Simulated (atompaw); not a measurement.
**A PAW (atompaw) potential for Al, from input to tests**

Task: generate the file, and judge it by its logarithmic derivatives, its ghosts and its cutoff.

Program: atompaw 4.2.0.5. Reference atom: PBE, scalar-relativistic, spherical and spin-unpolarised. All values are calculated.

## (1) Settings

The settings as typed:

```
element                 : aluminium (Al, Z = 13)
type                    : PAW
frozen core             : [Ne]
valence charge          : 3
reference configuration : 3s2 3p1
partial waves           : 3s (bound): rc 2.10 bohr; 3s channel at 0.3 Ry: rc 2.10 bohr; 3p (bound): rc 2.10 bohr; 3p channel at 0.95 Ry: rc 1.75 bohr
local potential         : troulliermartins scheme with l = 2 at 0 Ry, radius 1.75 bohr
core correction         : smooth core density matched at 1.55 bohr
augmentation charge     : sinc compensation charge, radius 1.95 bohr; PAW radius 2.10 bohr; waves and projectors: custom polynom2 7 10 vanderbiltortho
```

An earlier all-electron run gives the scale for the radii.

All-electron outer shells of the reference configuration (PBE, scalar-relativistic, ld1.x):

```tsv
shell	level (eV)	outermost node (bohr)	outermost maximum (bohr)
2s	-108.17	0.16	0.50
2p	-69.64	–	0.43
3s	-7.75	0.80	2.09
3p	-2.71	0.82	2.64
```

## (2) Generation

The input, Al.input:

```
Al 13
GGA-PBE scalarrelativistic loggrid 1500 logderivrange -3 5 201
3 3 0 0 0 0
3 1 1
0 0 0
c
c
v
c
v
1
2.10 1.95 1.75 1.55
y
0.3
n
y
0.95
n
custom polynom2 7 10 vanderbiltortho sinc
2 0 troulliermartins
2.10
2.10
2.10
1.75
PWSCFOUT
UPFDX 0.0125d0 UPFXMIN -7.d0 UPFZMESH 13.d0
END
```

Started as:

```console
atompaw < Al.input > Al.log
```

The output, the file Al (summary file):

```text
 Completed calculations for Al (AE)

 Exchange-correlation type: GGA, Perdew-Burke-Ernzerhof

 Radial integration grid is logarithmic 
 r0 =   6.0512684E-04 h =   7.8666489E-03   n =      1500 rmax =   8.0000000E+01

 Scalar relativistic calculation

 AEatom converged in  31 iterations
   nz     =  13.00
   delta  =       5.440530952873E-17

 All Electron Orbital energies:         
  n  l      occupancy      energy
  1  0      2.0000000E+00 -1.1106708E+02
  2  0      2.0000000E+00 -7.9499927E+00
  3  0      2.0000000E+00 -5.6982842E-01
  2  1      6.0000000E+00 -5.1186704E+00
  3  1      1.0000000E+00 -1.9933563E-01

 Total energy
   Total                    :     -485.36937290474447

 ---
 Completed calculations for Al (SC)

 Exchange-correlation type: GGA, Perdew-Burke-Ernzerhof

 Radial integration grid is logarithmic 
 r0 =   6.0512684E-04 h =   7.8666489E-03   n =      1500 rmax =   8.0000000E+01

 Scalar relativistic calculation

 SCatom converged in   1 iterations
   nz     =  13.00
   delta  =       1.586559051210E-17

 Valence Electron Orbital energies:         
  n  l      occupancy      energy
   3  0      2.0000000E+00 -5.6982842E-01
   3  1      1.0000000E+00 -1.9933563E-01

 Total energy
   Total                    :     -485.36937290458991
   Valence                  :      -39.22637731770865

 PAW parameters: 
       lmax =            1
         rc =    2.1114097624791648     
        irc =         1038
   rc_shape =    1.9516319362573524     
    rc_vloc =    1.7618529891106398     
    rc_core =    1.5534117456204628     
   Vloc: Norm-conserving Troullier-Martins with l= 2;e=   0.0000E+00
   Projector type: improved polynomial pseudization + Vanderbilt ortho.
   Sinc^2 compensation charge shape zeroed at   1.9516E+00

 Number of basis functions     4
 No.   n  nodes  l      Energy         Cp coeff         Occ
  1    3    2    0   -0.5698284E+00  0.7236303E+03  0.2000000E+01
  2  999    3    0    0.3000000E+00  0.1134709E+03  0.0000000E+00
  3    3    1    1   -0.1993356E+00  0.3540387E+03  0.1000000E+01
  4  999    2    1    0.9500000E+00  0.3541916E+02  0.0000000E+00

 Eigenvalues of overlap operator (in the basis of projectors):
    1        4.39292613E-02
    2        9.56096974E-01
    3        1.42957045E+03
    4        2.84645116E+03

 Orbital leakage outside PAW augmentation regions
   orb  is_core?  %out_of_sphere
   1 0    T           0.00
   2 0    T           0.04
   3 0    F          62.69
   2 1    T           0.12
   3 1    F          81.95

 Summary of PAW energies
   Total valence energy     :    -39.22637773824038
   Smooth energy            :      2.33357277303287
   One center               :    -41.55995051127326
   Smooth kinetic           :      1.20618922556151
   Vloc energy              :     -0.41469184651768
   Smooth exch-corr         :     -2.19608224433026
   One-center xc            :    -34.66586721552125
```

Wall time 1.5 s (1 thread, shared host).

All-electron and pseudo partial waves u(r) = r·R(r), from the program's wave files:

```tsv
r (bohr)	3p AE	3p PS
0.081	-0.0539	0.0013
0.162	-0.1330	0.0053
0.242	-0.1878	0.0119
0.323	-0.2124	0.0211
0.404	-0.2099	0.0330
0.485	-0.1873	0.0475
0.565	-0.1516	0.0644
0.646	-0.1070	0.0838
0.727	-0.0576	0.1056
0.808	-0.0061	0.1296
0.888	0.0450	0.1551
0.969	0.0957	0.1824
1.050	0.1444	0.2110
1.131	0.1907	0.2404
1.212	0.2341	0.2703
1.292	0.2741	0.2997
1.373	0.3115	0.3290
1.454	0.3458	0.3575
1.535	0.3774	0.3847
1.615	0.4057	0.4101
1.696	0.4317	0.4341
1.777	0.4550	0.4561
1.858	0.4755	0.4759
1.938	0.4933	0.4934
2.019	0.5087	0.5087
2.100	0.5218	0.5218
```

## (3) Logarithmic derivatives

Taken from the files of the generation run. The phase is arctan(r·u′/u) with u = r·R, unwrapped, with energies in Ry. A pole is an energy at which the radial function vanishes at the test radius. The pseudo phase is shifted by a multiple of π to meet the all-electron one at the reference energy. Levels narrower than the energy grid can be missing from the poles. The last column is the largest difference on the grid between −1 and +1 Ry.

```tsv
channel	radius (bohr)	reference (Ry)	poles AE	poles PS	window around the reference with phases within 0.05 rad (Ry)	largest difference near zero (rad)
s	2.11	-0.57	2.35	2.35	the whole range	0.000
p	2.11	-0.20	3.22	3.17	below 4.8	0.000
```

Phases (rad) along the scan:

```tsv
E (Ry)	p AE	p PS	s AE	s PS
-3.00	1.270	1.268	1.214	1.214
-2.52	1.236	1.235	1.160	1.159
-2.04	1.191	1.190	1.075	1.075
-1.56	1.124	1.124	0.930	0.930
-1.08	1.020	1.019	0.640	0.640
-0.60	0.831	0.831	0.013	0.013
-0.12	0.436	0.436	-0.746	-0.746
0.36	-0.297	-0.297	-1.146	-1.146
0.84	-0.917	-0.917	-1.336	-1.336
1.32	-1.216	-1.216	-1.442	-1.442
1.80	-1.369	-1.369	-1.512	-1.512
2.28	-1.461	-1.462	-1.564	-1.564
2.76	-1.524	-1.527	-1.606	-1.606
3.24	-1.573	-1.578	-1.643	-1.644
3.72	-1.614	-1.625	-1.679	-1.680
4.20	-1.653	-1.672	-1.717	-1.719
4.68	-1.691	-1.729	-1.761	-1.763
```

## (4) Plane-wave convergence, by spherical Bessel functions

A separate test, outside the generator: the pseudo-atom's Hamiltonian at the reference potential is diagonalised in spherical Bessel functions j_l(qr) that vanish at 20 bohr, with q² up to the cutoff.

All-electron valence levels (Ry): 3s -0.5698, 3p -0.1993. The lowest levels of each channel (Ry) by cutoff; the last column sums, over occupied levels, occupation times the distance from the level at 400 Ry. A positive value at high cutoff is not a bound level.

```tsv
cutoff (Ry)	s #1	s #2	p #1	d #1	f #1	Σ f·Δε (mRy)
6	-0.5688	-0.0230	-0.1985	0.0455	0.1021	3.0
8	-0.5697	-0.0231	-0.1986	0.0454	0.1021	1.0
10	-0.5698	-0.0231	-0.1988	0.0454	0.1021	0.5
12	-3.4457	-0.5698	-0.1991	0.0453	0.1021	0.3
400	-55.3512	-0.5698	-0.1993	0.0452	0.1021	0.0
```

The sum stays within 10 mRy from 6 Ry or less and within 1 mRy from 8 Ry. The sum leaves out empty levels, which can need more. Ghost test: ghost state, bound below the all-electron valence or empty levels of the same l: s at -753.1 eV.

## (5) Results

| quantity | value |
| --- | --- |
| cutoffs for 10 and 1 mRy, occupied levels | 6 Ry or less and 8 Ry |
| bound ghosts | s at -753.09 eV |
| largest phase difference near zero energy, channels read | 0.000 rad |
| lowest eigenvalue of the overlap (Bessel basis) | 0.029 (s) |
| share of valence orbitals outside the PAW sphere | 3s 63 %, 3p 82 % |
| UPF file | written |

What this shows: It has a bound ghost (s), a state that the atom doesn't have, and that rules the file out. It counts as soft on the atom at that tolerance, with 6 Ry or less needed at the looser tolerance. The slowest occupied level is 3s: taken alone it needs 8 Ry to come within 1 mRy, against 6 Ry or less for 3p. Near zero energy the phases of the channels with partial waves agree within 0.001 rad. All of this concerns the isolated atom, not yet a solid.
